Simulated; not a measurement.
# C3H5BCl2: the cost of one run

The runs use an electronic-structure code, Gaussian basis; the settings change from run to run.

**1. The molecule**

The geometry comes from an earlier relaxation with PBE0-D4 in a triple-zeta def2 set; it is a stationary point, not always the lowest conformer.

11 atoms, charge 0, spin multiplicity 1.

Atoms are counted from 1 here; the program's logs count them from 0.

Bond lengths: C1–C2 1.326 Å, C1–H7 1.083 Å, C1–H8 1.085 Å, C2–C3 1.502 Å, C2–H9 1.087 Å, C3–B4 1.564 Å, C3–H10 1.095 Å, C3–H11 1.091 Å, B4–Cl5 1.746 Å, B4–Cl6 1.750 Å. Angles: C2–C1–H7 121.2°, C2–C1–H8 121.6°, H7–C1–H8 117.1°, C1–C2–C3 124.6°, C1–C2–H9 119.4°, C3–C2–H9 115.9°, C2–C3–B4 107.4°, C2–C3–H10 109.7°, C2–C3–H11 110.3°, B4–C3–H10 109.6°, B4–C3–H11 110.9°, H10–C3–H11 108.9°, C3–B4–Cl5 121.3°, C3–B4–Cl6 120.5°, Cl5–B4–Cl6 118.2°.

**2. CAM-B3LYP/x2c-TZVPPall**

This run has density fitting with def2-universal-jkfit, D3(BJ) with three-body dispersion.

in.yaml

```yaml
crystal:
  periodic: [false, false, false]
  atoms:
    - {symbol: C, position_ang: [-1.225551, -1.102465, 0.789130]}
    - {symbol: C, position_ang: [-0.698859, -0.484127, -0.258823]}
    - {symbol: C, position_ang: [0.764505, -0.189780, -0.429665]}
    - {symbol: B, position_ang: [0.962571, 1.344884, -0.203014]}
    - {symbol: Cl, position_ang: [1.601410, 1.965586, 1.298950]}
    - {symbol: Cl, position_ang: [0.483141, 2.492984, -1.434312]}
    - {symbol: H, position_ang: [-2.293400, -1.269268, 0.864857]}
    - {symbol: H, position_ang: [-0.608288, -1.468226, 1.603474]}
    - {symbol: H, position_ang: [-1.351567, -0.123494, -1.050019]}
    - {symbol: H, position_ang: [1.078580, -0.454824, -1.444829]}
    - {symbol: H, position_ang: [1.352759, -0.768170, 0.284850]}
basis:
  gaussian: {orbitals: x2c-TZVPPall, fitting: {mean_field: def2-universal-jkfit}}
hamiltonian: {xc: {name: CAM-B3LYP}, dispersion: d3bjatm}
output: {forces: true}
```

Launch:

```console
$ dft run in.yaml --threads 4 --pin off --events-out ev --progress --plain --max-ram 10444MiB
```

**Question.** How long does this run take on 4 threads of Arm Neoverse V2, shared host, and how much memory does it need?

About 3.7 s, with a peak of 0.82 GiB.
